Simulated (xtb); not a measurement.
# CH2ClIO2 (SMILES OC(O)(Cl)I): GFN2-xTB

What is the vertical ionisation energy of CH2ClIO2 at GFN2-xTB? 

The calculation is run with xtb 6.7.1 later snapshot.

### Step 1. The molecule

The species is CH2ClIO2 (7 atoms), meant as a singlet with charge 0. As SMILES, `OC(O)(Cl)I`. The shape is that of a GFN2-xTB optimisation. This is one conformer, not always the lowest.

Bond lengths: O1–C2 1.351 Å, C2–O3 1.350 Å, C2–Cl4 1.840 Å, C2–I5 2.148 Å, O1–H6 0.969 Å, O3–H7 0.969 Å. Angles: O1–C2–O3 116.4°, O1–C2–Cl4 108.8°, O1–C2–I5 106.6°, O3–C2–Cl4 109.0°, O3–C2–I5 106.1°, Cl4–C2–I5 109.9°, C2–O1–H6 112.9°, C2–O3–H7 112.8°.

### Step 2. Energy and one-electron properties at GFN2-xTB

xcontrol reads:

```
$cube
   step=0.4
$write
   density=true
$end
```

input.xyz reads:

```xyz
7
CH2ClIO2
O     -0.347190     0.882280     0.814330
C     -0.011430     0.129430    -0.256420
O      1.092780    -0.636420    -0.129210
Cl    -1.438390    -0.945070    -0.696620
I      0.395580     1.496510    -1.862960
H     -0.710050     0.358520     1.543940
H      1.018700    -1.285240     0.586940
```

Launch:

```bash
$ xtb input.xyz -I xcontrol -P 1 > xtb.out 2> xtb.err
```

What it wrote:

```text
* xtb version 6.7.1
[...]
          :  # basis functions                  34          :
[...]
          :  # electrons                        32          :
[...]
          :  Hamiltonian                  GFN2-xTB          :
[...]
          :  net charge                          0          :
          :  unpaired electrons                  0          :
[...]
   *** convergence criteria satisfied after 15 iterations ***
[...]
         ::                     SUMMARY                     ::
         :::::::::::::::::::::::::::::::::::::::::::::::::::::
         :: total energy             -19.649211649181 Eh    ::
         :: gradient norm              0.000598565765 Eh/a0 ::
         :: HOMO-LUMO gap              4.277985461490 eV    ::
         ::.................................................::
         :: SCC energy               -19.712481941111 Eh    ::
         :: -> isotropic ES            0.052523833229 Eh    ::
         :: -> anisotropic ES         -0.001671069361 Eh    ::
         :: -> anisotropic XC         -0.008002153302 Eh    ::
         :: -> dispersion             -0.005322301523 Eh    ::
         :: repulsion energy           0.063270291930 Eh    ::
         :: add. restraining           0.000000000000 Eh    ::
         :: total charge               0.000000000000 e     ::
         :::::::::::::::::::::::::::::::::::::::::::::::::::::
[...]
        16        2.0000           -0.4292849             -11.6814 (HOMO)
        17                         -0.2720718              -7.4035 (LUMO)
[...]
     #   Z          covCN         q      C6AA      α(0)
     1   8          1.809    -0.391    20.642     6.135
     2   6          3.544     0.387    15.812     5.822
     3   8          1.817    -0.387    20.563     6.124
     4  17          1.141    -0.229   106.422    15.783
     5  53          1.474    -0.032   374.309    33.398
     6   1          0.804     0.327     0.645     1.261
     7   1          0.804     0.326     0.649     1.265
[...]
     #   Z sym  total        # sym  WBO       # sym  WBO       # sym  WBO
 ---------------------------------------------------------------------------
     1   8      2.079 --     2      1.075     6      0.858
     2   6      3.926 --     3      1.079     1      1.075     5      0.917
                             4      0.853
     3   8      2.085 --     2      1.079     7      0.859
     4  17      1.021 --     2      0.853
     5  53      1.088 --     2      0.917
     6   1      0.893 --     1      0.858
     7   1      0.894 --     3      0.859
 ---------------------------------------------------------------------------
[...]
molecular dipole:
                 x           y           z       tot (Debye)
 q only:        0.235      -0.344       1.036
   full:       -0.271      -1.282       1.771       5.600
molecular quadrupole (traceless):
[...]
          | TOTAL ENERGY              -19.649211649181 Eh   |
          | GRADIENT NORM               0.000598565765 Eh/α |
          | HOMO-LUMO GAP               4.277985461490 eV   |
           -------------------------------------------------
[...]
```

Standard error:

```text
normal termination of xtb
```

It took 0.3 s on 1 thread of Arm Neoverse V1, shared host.

Atomic charges (e):

```csv
atom,Mulliken
O1,-0.391
C2,+0.387
O3,-0.387
Cl4,-0.229
I5,-0.032
H6,+0.327
H7,+0.326
```

### Step 3. The doublet cation

detailed.inp reads:

```
$chrg 1
$spin 1
$cube
   step=0.4
$write
   density=true
   spin density=true
$end
```

mol.xyz reads:

```xyz
7
start
O     -0.347190     0.882280     0.814330
C     -0.011430     0.129430    -0.256420
O      1.092780    -0.636420    -0.129210
Cl    -1.438390    -0.945070    -0.696620
I      0.395580     1.496510    -1.862960
H     -0.710050     0.358520     1.543940
H      1.018700    -1.285240     0.586940
```

Launch:

```bash
$ xtb --input detailed.inp --sp -- mol.xyz > out.txt
```

What it wrote:

```text
* xtb version 6.7.1
[...]
          :  # basis functions                  34          :
[...]
          :  # electrons                        31          :
[...]
          :  Hamiltonian                  GFN2-xTB          :
[...]
          :  net charge                          1          :
          :  unpaired electrons                  1          :
[...]
   *** convergence criteria satisfied after 26 iterations ***
[...]
         ::                     SUMMARY                     ::
         :::::::::::::::::::::::::::::::::::::::::::::::::::::
         :: total energy             -19.096649186826 Eh    ::
         :: gradient norm              0.057633053546 Eh/a0 ::
         :: HOMO-LUMO gap              4.653103653615 eV    ::
         ::.................................................::
         :: SCC energy               -19.159919478756 Eh    ::
         :: -> isotropic ES            0.149954453646 Eh    ::
         :: -> anisotropic ES          0.002085997504 Eh    ::
         :: -> anisotropic XC         -0.007197091360 Eh    ::
         :: -> dispersion             -0.004932221300 Eh    ::
         :: repulsion energy           0.063270291930 Eh    ::
         :: add. restraining           0.000000000000 Eh    ::
         :: total charge               1.000000000063 e     ::
         :::::::::::::::::::::::::::::::::::::::::::::::::::::
[...]
        16        1.2682           -0.6748022             -18.3623 (HOMO)
        17                         -0.5038038             -13.7092 (LUMO)
[...]
     #   Z          covCN         q      C6AA      α(0)
     1   8          1.809    -0.339    19.675     5.990
     2   6          3.544     0.372    15.995     5.855
     3   8          1.817    -0.336    19.606     5.979
     4  17          1.141     0.145    94.987    14.911
     5  53          1.474     0.389   344.765    32.053
     6   1          0.804     0.384     0.514     1.127
     7   1          0.804     0.385     0.513     1.125
[...]
     #   Z sym  total        # sym  WBO       # sym  WBO       # sym  WBO
 ---------------------------------------------------------------------------
     1   8      2.124 --     2      1.109     6      0.817
     2   6      3.946 --     3      1.112     1      1.109     5      0.892
                             4      0.828
     3   8      2.129 --     2      1.112     7      0.816
     4  17      1.274 --     2      0.828     5      0.300
     5  53      1.383 --     2      0.892     4      0.300
     6   1      0.852 --     1      0.817
     7   1      0.851 --     3      0.816
 ---------------------------------------------------------------------------
[...]
molecular dipole:
                 x           y           z       tot (Debye)
 q only:       -0.355       0.096      -0.633
   full:       -0.736      -0.347      -0.514       2.445
molecular quadrupole (traceless):
[...]
          | TOTAL ENERGY              -19.096649186826 Eh   |
          | GRADIENT NORM               0.057633053546 Eh/α |
          | HOMO-LUMO GAP               4.653103653615 eV   |
           -------------------------------------------------
[...]
```

Standard error:

```text
normal termination of xtb
```

Wall time 0.33 s (1 thread of Arm Neoverse V1, shared host).

Atomic charges (e):

| atom | Mulliken |
| --- | --- |
| O1 | -0.339 |
| C2 | +0.372 |
| O3 | -0.336 |
| Cl4 | +0.145 |
| I5 | +0.389 |
| H6 | +0.384 |
| H7 | +0.385 |

### Step 4. Outcome

At GFN2-xTB:

| quantity | value |
| --- | --- |
| singlet CH2ClIO2: total energy | -19.64921 Eh |
| singlet CH2ClIO2: dipole moment | 5.60 D |
| singlet CH2ClIO2: HOMO energy | -11.68 eV |
| singlet CH2ClIO2: LUMO energy | -7.40 eV |
| singlet CH2ClIO2: HOMO–LUMO gap | 4.28 eV |
| singlet CH2ClIO2: dispersion energy | -13.97 kJ/mol |
| singlet CH2ClIO2: mean polarisability (D4 model) | 69.8 bohr³ |
| doublet cation: total energy | -19.09665 Eh |
| doublet cation: HOMO energy (partly filled) | -18.36 eV |
| doublet cation: LUMO energy | -13.71 eV |
| doublet cation: dispersion energy | -12.95 kJ/mol |
| doublet cation: mean polarisability (D4 model) | 67.0 bohr³ |
| vertical ionisation energy (to the doublet cation) | 15.036 eV |

In words: The vertical ionisation energy comes to 15.04 eV (347 kcal/mol). xTB total energies overstate such differences by several eV unless an empirical shift is taken off; none is applied here. Mulliken charges (singlet CH2ClIO2) run from -0.39 on O1 to +0.39 on C2.
